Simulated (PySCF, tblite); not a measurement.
# C₄H₉AlFN: geometry, infrared bands and NMR shifts

Aim: predict the infrared bands and NMR shifts of C₄H₉AlFN (`C=C[CH2][Al]([F])[NH]C`).

Programs: tblite 0.8.0 and PySCF 2.14.0, with density-fitted response routines of our own. Each step states its level of theory. These are calculated values for one molecule in the gas phase, unless marked as measured. Atoms count from 0, in the outputs and in this text.

## 1. Starting geometry

16 atoms, charge 0, multiplicity 1; geometry from: force field or distance geometry start.

Bonds of the start (Å): C0–C1 1.35, C1–C2 1.51, C2–Al3 2.00, Al3–F4 1.82, Al3–N5 1.92, N5–C6 1.46, C0–H7 1.09, C0–H8 1.09, C1–H9 1.07, C2–H10 1.10, C2–H11 1.12, N5–H12 1.03, C6–H13 1.11, C6–H14 1.12, C6–H15 1.10.

## 2. Relaxing the molecule with GFN2-xTB

The job: settings as JSON, then the geometry in Å.

```
{"job": {"kind": "relax", "xc": "GFN2-xTB", "basis": "xTB"}, "charge": 0, "multiplicity": 1}
C      2.147900     0.906800     0.318700
C      1.426100     0.313500    -0.651000
C      1.027400    -1.133300    -0.531600
Al    -0.471200    -1.364900     0.773300
F     -0.241500    -2.453900     2.211400
N     -2.157400    -0.477700     0.517100
C     -1.967600     0.973700     0.480500
H      2.434200     1.954700     0.215700
H      2.437900     0.368300     1.217000
H      1.154700     0.870200    -1.525100
H      1.883500    -1.760300    -0.246100
H      0.642400    -1.480200    -1.519600
H     -2.520200    -0.775500    -0.403900
H     -2.952400     1.460800     0.359700
H     -1.526200     1.337500     1.439500
H     -1.325400     1.269300    -0.358600
```

Launch:

```bash
$ OMP_NUM_THREADS=1 python probes_run.py task.json out
```

This one command runs all jobs of the session in turn.

Log:

```text
step      E/eV     max force
  0    -595.89139    2.505
  1    -596.11939    1.829
  2    -596.26237    1.194
  3    -596.30131    0.455
  4    -596.32212    0.295
  5    -596.34159    0.370
  6    -596.35410    0.323
  7    -596.36785    0.388
  8    -596.37685    0.316
  9    -596.38469    0.197
 10    -596.39010    0.176
 11    -596.39504    0.185
 12    -596.40037    0.212
 13    -596.40638    0.254
 14    -596.41248    0.236
 15    -596.41802    0.174
 16    -596.42287    0.176
 17    -596.42750    0.215
 18    -596.43053    0.347
 19    -596.43487    0.213
 20    -596.43816    0.147
 21    -596.44431    0.189
 22    -596.44730    0.197
 23    -596.45540    0.185
 24    -596.46138    0.190
 25    -596.46631    0.207
 26    -596.46903    0.533
 27    -596.47338    0.268
 28    -596.48180    0.240
 29    -596.49068    0.373
 30    -596.49975    0.364
 31    -596.50741    0.235
 32    -596.51355    0.184
 33    -596.51928    0.209
 34    -596.52867    0.227
 35    -596.53845    0.340
 36    -596.53613    0.468
 37    -596.55204    0.257
 38    -596.55855    0.179
 39    -596.57227    0.208
 40    -596.57866    0.240
 41    -596.58717    0.263
 42    -596.59292    0.187
 43    -596.59943    0.262
 44    -596.60654    0.371
 45    -596.61725    0.325
 46    -596.62835    0.325
 47    -596.63632    0.330
 48    -596.64527    0.255
 49    -596.65778    0.265
 50    -596.66410    0.228
 51    -596.67042    0.244
 52    -596.67450    0.167
 53    -596.67796    0.110
 54    -596.68104    0.108
 55    -596.68255    0.111
 56    -596.68590    0.136
 57    -596.68953    0.189
 58    -596.69436    0.207
 59    -596.69781    0.130
 60    -596.69906    0.095
 61    -596.70020    0.086
 62    -596.70170    0.085
 63    -596.70298    0.092
 64    -596.70427    0.108
 65    -596.70601    0.099
 66    -596.70853    0.137
 67    -596.71159    0.137
 68    -596.71524    0.168
 69    -596.71918    0.205
 70    -596.72405    0.240
 71    -596.72927    0.223
 72    -596.73735    0.197
 73    -596.74346    0.210
 74    -596.74967    0.180
 75    -596.75457    0.156
 76    -596.75767    0.134
 77    -596.75942    0.152
 78    -596.75765    0.280
 79    -596.76246    0.126
 80    -596.76349    0.093
 81    -596.76509    0.105
 82    -596.76555    0.090
 83    -596.76613    0.072
 84    -596.76687    0.068
 85    -596.76811    0.066
 86    -596.76942    0.057
 87    -596.77046    0.070
 88    -596.77135    0.074
 89    -596.77235    0.083
 90    -596.77332    0.065
 91    -596.77408    0.065
 92    -596.77452    0.052
 93    -596.77466    0.077
 94    -596.77504    0.053
 95    -596.77531    0.047
 96    -596.77579    0.055
 97    -596.77604    0.043
 98    -596.77627    0.043
 99    -596.77658    0.037
100    -596.77701    0.038
101    -596.77749    0.040
102    -596.77789    0.035
103    -596.77814    0.031
104    -596.77831    0.027
105    -596.77846    0.026
106    -596.77860    0.024
107    -596.77872    0.033
108    -596.77885    0.035
109    -596.77900    0.033
110    -596.77918    0.029
111    -596.77942    0.031
112    -596.77971    0.042
113    -596.78001    0.043
114    -596.78028    0.040
115    -596.78054    0.035
116    -596.78081    0.051
117    -596.78114    0.064
118    -596.78150    0.050
119    -596.78173    0.037
120    -596.78186    0.021
121    -596.78193    0.017
122    -596.78199    0.016
123    -596.78205    0.021
124    -596.78214    0.026
125    -596.78226    0.029
126    -596.78245    0.031
127    -596.78268    0.035
128    -596.78291    0.037
129    -596.78311    0.037
130    -596.78332    0.037
131    -596.78360    0.046
132    -596.78391    0.051
133    -596.78417    0.046
134    -596.78439    0.037
135    -596.78463    0.032
136    -596.78489    0.040
137    -596.78517    0.035
138    -596.78537    0.035
139    -596.78552    0.031
140    -596.78567    0.031
141    -596.78581    0.031
142    -596.78593    0.024
143    -596.78602    0.016
144    -596.78607    0.016
145    -596.78611    0.017
146    -596.78614    0.013
147    -596.78616    0.011
148    -596.78618    0.009
```

Along the way: (not every step is listed)

```
step  energy from step 0 (eV)  largest force (eV/Å)
   0                   0.0000                2.5048
   1                  -0.2280                1.8295
   2                  -0.3710                1.1936
   3                  -0.4099                0.4553
   4                  -0.4307                0.2953
   5                  -0.4502                0.3705
   6                  -0.4627                0.3232
   7                  -0.4765                0.3881
   8                  -0.4855                0.3157
  21                  -0.5529                0.1887
  34                  -0.6373                0.2273
  47                  -0.7449                0.3300
  60                  -0.8077                0.0949
  73                  -0.8521                0.2100
  86                  -0.8780                0.0572
  99                  -0.8852                0.0370
 112                  -0.8883                0.0416
 125                  -0.8909                0.0287
 138                  -0.8940                0.0354
 143                  -0.8946                0.0162
 144                  -0.8947                0.0164
 145                  -0.8947                0.0173
 146                  -0.8948                0.0134
 147                  -0.8948                0.0110
 148                  -0.8948                0.0090
```

Close pairs (by a distance rule), those that changed most:

```
  bond  before (Å)  after (Å)  change (Å)
Al3–F4       1.818      1.654      -0.164
Al3–N5       1.923      1.783      -0.139
C6–H14       1.117      1.088      -0.029
 C0–C1       1.347      1.324      -0.022
 C1–C2       1.505      1.485      -0.020
C2–H11       1.116      1.097      -0.019
N5–H12       1.034      1.017      -0.017
 C0–H7       1.091      1.076      -0.015
```

The final coordinates are the input of the step that follows.

## 3. Harmonic vibrations with GFN2-xTB

The job: settings as JSON, then the geometry in Å.

```
{"job": {"kind": "ir", "xc": "GFN2-xTB", "basis": "xTB"}, "charge": 0, "multiplicity": 1}
C      2.072519     1.095240     0.288746
C      1.529790     0.226273    -0.550096
C      1.272156    -1.203192    -0.240120
Al    -0.643425    -1.571049     0.250825
F     -1.090533    -3.152452     0.440445
N     -1.920704    -0.354333     0.512453
C     -1.921677     1.099231     0.408633
H      2.238754     2.123750     0.018293
H      2.368828     0.809008     1.284909
H      1.237803     0.550732    -1.541840
H      1.906960    -1.534496     0.590660
H      1.521050    -1.833834    -1.102706
H     -2.837006    -0.687639     0.800393
H     -2.159862     1.567801     1.368548
H     -0.932343     1.430358     0.100514
H     -2.649909     1.443546    -0.332492
```

Log:

```text
mode    cm-1     km/mol
  1      29.2      1.85
  2      59.9      0.83
  3      92.9      0.36
  4     104.1      2.05
  5     113.4      7.78
  6     159.1      2.84
  7     177.2     12.06
  8     227.4     17.89
  9     288.3     16.92
 10     394.9      7.19
 11     483.3     44.70
 12     486.5     54.01
 13     622.2     40.33
 14     640.7     42.35
 15     728.9    139.30
 16     791.7    129.89
 17     871.0     18.86
 18     944.2      7.14
 19    1008.5      3.71
 20    1017.0     16.81
 21    1022.0     26.27
 22    1091.6     59.47
 23    1108.0      0.35
 24    1124.7     67.02
 25    1165.5      8.32
 26    1293.9      3.60
 27    1315.1     46.80
 28    1403.8      6.27
 29    1415.9      1.32
 30    1433.3      1.76
 31    1489.5      2.91
 32    1498.5      1.16
 33    1691.5     28.14
 34    2888.9     15.05
 35    2905.5     21.84
 36    2919.8     58.67
 37    2942.8     73.60
 38    3027.0     17.00
 39    3037.4     39.70
 40    3096.4     24.90
 41    3125.4     50.12
 42    3330.2      5.26
```

Which atoms move in the most intense modes:

```
cm⁻¹  km/mol                        atoms
 486    54.0   H12 53 %, N5 13 %, C2 11 %
 729   139.3   Al3 43 %, N5 14 %, C2 13 %
 792   129.9            Al3 50 %, F4 41 %
1092    59.5  H11 35 %, C2 30 %, H10 27 %
1125    67.0   N5 46 %, C6 38 %, H12 10 %
2920    58.7           H15 50 %, H13 41 %
2943    73.6           H13 52 %, H15 44 %
3125    50.1             H7 70 %, H8 20 %
```

## 4. Shielding tensors: PBE0/pcSseg-1

Same as in step 3 but for these lines:

```diff
@@ -1,2 +1,2 @@
-{"job": {"kind": "ir", "xc": "GFN2-xTB", "basis": "xTB"}, "charge": 0, "multiplicity": 1}
+{"job": {"kind": "nmr", "xc": "PBE0", "basis": "pcSseg-1"}, "charge": 0, "multiplicity": 1}
 C      2.072519     1.095240     0.288746
```

Method: GIAO PBE0/pcSseg-1 NMR shielding, non-relativistic, gas phase.

Log:

```text
coarse grid: 13696 points
cycle   1  E = -554.2795858742  dE =  4.513e-01  |g| = 7.687e-01  |ddm| = 3.511e+00
cycle   2  E = -554.1713922332  dE =  1.082e-01  |g| = 1.131e+00  |ddm| = 1.206e+00
cycle   3  E = -554.3961331738  dE = -2.247e-01  |g| = 8.917e-02  |ddm| = 7.193e-01
cycle   4  E = -554.3977379150  dE = -1.605e-03  |g| = 3.385e-02  |ddm| = 9.349e-02
cycle   5  E = -554.3980026251  dE = -2.647e-04  |g| = 7.686e-03  |ddm| = 2.916e-02
cycle   6  E = -554.3980127621  dE = -1.014e-05  |g| = 4.043e-03  |ddm| = 8.286e-03
cycle   7  E = -554.3980169619  dE = -4.200e-06  |g| = 4.653e-04  |ddm| = 3.438e-03
final grid: 127672 points
cycle   8  E = -554.4433111145  dE = -3.423e-05  |g| = 8.412e-03  |ddm| = 2.401e-02
cycle   9  E = -554.4433012508  dE =  9.864e-06  |g| = 1.069e-02  |ddm| = 1.397e-02
cycle  10  E = -554.4433286746  dE = -2.742e-05  |g| = 1.320e-03  |ddm| = 7.929e-03
cycle  11  E = -554.4433290145  dE = -3.399e-07  |g| = 2.430e-04  |ddm| = 9.298e-04
cycle  12  E = -554.4433290263  dE = -1.182e-08  |g| = 4.152e-05  |ddm| = 2.096e-04
cycle  13  E = -554.4433290266  dE = -2.917e-10  |g| = 1.607e-05  |ddm| = 4.425e-05
converged SCF energy = -554.4433290266

GIAO shielding tensors (ppm)
atom      isotropic    diamagn.    paramagn.     s11        s22        s33       span
  0 C       69.489     254.391    -184.902    -43.160     94.239    157.387    200.548
  1 C       41.430     256.876    -215.446    -81.896     42.941    163.247    245.143
  2 C      167.734     252.383     -84.649    143.024    160.292    199.887     56.862
  3 Al     424.428     796.080    -371.653    377.682    392.529    503.073    125.391
  4 F      345.467     469.742    -124.275    270.514    340.733    425.154    154.640
  5 N      220.457     320.526    -100.069    184.078    215.915    261.378     77.301
  6 C      151.326     244.673     -93.347    129.406    141.704    182.867     53.460
  7 H       26.666      30.309      -3.643     23.289     26.017     30.691      7.402
  8 H       26.318      31.717      -5.399     22.902     25.960     30.093      7.191
  9 H       25.320      32.705      -7.385     23.069     25.105     27.786      4.717
 10 H       29.621      30.946      -1.325     26.290     28.576     33.996      7.706
 11 H       29.937      29.919       0.017     26.155     27.993     35.662      9.507
 12 H       30.443      30.322       0.121     22.088     29.383     39.857     17.769
 13 H       28.733      29.050      -0.318     24.033     26.522     35.643     11.611
 14 H       28.412      31.971      -3.558     22.880     29.278     33.079     10.199
 15 H       28.729      28.907      -0.178     23.863     26.653     35.671     11.808
```

Wall time 71 s (1 thread of Intel Xeon at 2.50GHz, shared host); peak memory 0.77 GiB.

The references, computed at this level on geometries of the same kind, shield at (ppm): 1H TMS 31.72, 13C TMS 186.9, 19F CFCl3 170.9, 15N NH3 267.7, 27Al AlH4- 490.0. Their shielding less the atom's gives the shift. The references are single molecules in the gas phase, so shifts against H2O, NH3, PH3, H3PO4 or CFCl3 are not on the usual liquid scales and can be off by tens of ppm. Shifts against hydride references such as AlH4− lie on their own scale. Atoms listed in one row are averaged.

```
        atoms                                  environment  σ (ppm)  δ (ppm)
           C1                                    alkene CH     41.4    145.5
           C0                         terminal =CH2 carbon     69.5    117.4
           C6                    methyl carbon bonded to N    151.3     35.6
           C2                 allylic sp3 CH2 bonded to Al    167.7     19.2
           H9                     hydrogen on an alkene CH    25.32     6.40
           H8           hydrogen on a terminal =CH2 carbon    26.32     5.40
           H7           hydrogen on a terminal =CH2 carbon    26.67     5.05
H13, H14, H15      hydrogen on a methyl carbon bonded to N    28.62     3.09
     H10, H11  hydrogen on an allylic sp3 CH2 bonded to Al    29.78     1.94
          H12       hydrogen on a nitrogen bonded to C, Al    30.44     1.27
          Al3                  aluminium bonded to C, F, N    424.4     65.5
           F4                        fluorine bonded to Al    345.5   -174.5
           N5                  nitrogen bonded to C, Al, H    220.5     47.3
```

The run also stored atomic charges by several schemes (e):

```
atoms  Mulliken    IAO  Hirshfeld  ESP fit
   C0     -0.17  -0.35      -0.12    -0.61
   C1     -0.24  -0.12      -0.04     0.12
   C2     -0.57  -0.62      -0.20    -0.52
  Al3      1.19   1.23       0.63     1.08
   F4     -0.52  -0.57      -0.32    -0.49
   N5     -0.78  -0.70      -0.30    -0.87
   C6     -0.08  -0.29      -0.07     0.10
```

Mayer bond orders: C0–C1 1.95, C1–C2 1.03, C2–Al3 0.82, Al3–F4 0.85, Al3–N5 1.04, N5–C6 0.95.

## 5. Results

```
                                                              quantity                                   value
                             strongest single infrared mode (GFN2-xTB)                    729 cm⁻¹, 139 km/mol
                                          zero-point energy (GFN2-xTB)                           76.6 kcal/mol
                                13C shifts against TMS (PBE0/pcSseg-1)            145.5, 117.4, 35.6, 19.2 ppm
1H shifts against TMS (PBE0/pcSseg-1, means over atoms taken as alike)  6.40, 5.40, 5.05, 3.09, 1.94, 1.27 ppm
                             27Al shifts against AlH4- (PBE0/pcSseg-1)                                65.5 ppm
                              19F shifts against CFCl3 (PBE0/pcSseg-1)                              -174.5 ppm
                                15N shifts against NH3 (PBE0/pcSseg-1)                                47.3 ppm
```

What this shows: Over 148 steps the energy fell by 0.895 eV; of the close pairs, Al3–F4 changed most, 1.818 to 1.654 Å. No mode is imaginary among the 42: a minimum at this level. The strongest single mode, at 729 cm⁻¹, has its largest shares on Al3, N5 and C2 (the list is cut at 3 atoms). GFN2-xTB is a fitted tight-binding method: band positions and strengths are rough. Its intensities can rank the bands wrongly. C1 (alkene CH) lies farthest downfield among carbon, at 145.5 ppm; the olefinic region. H9 (hydrogen on an alkene CH) lies farthest downfield among hydrogen, at 6.40 ppm; attached to an sp2 carbon and in the plane of the double bond. At PBE0/pcSseg-1: The largest span, 245 ppm, is at C1, where the paramagnetic term is -215 ppm.
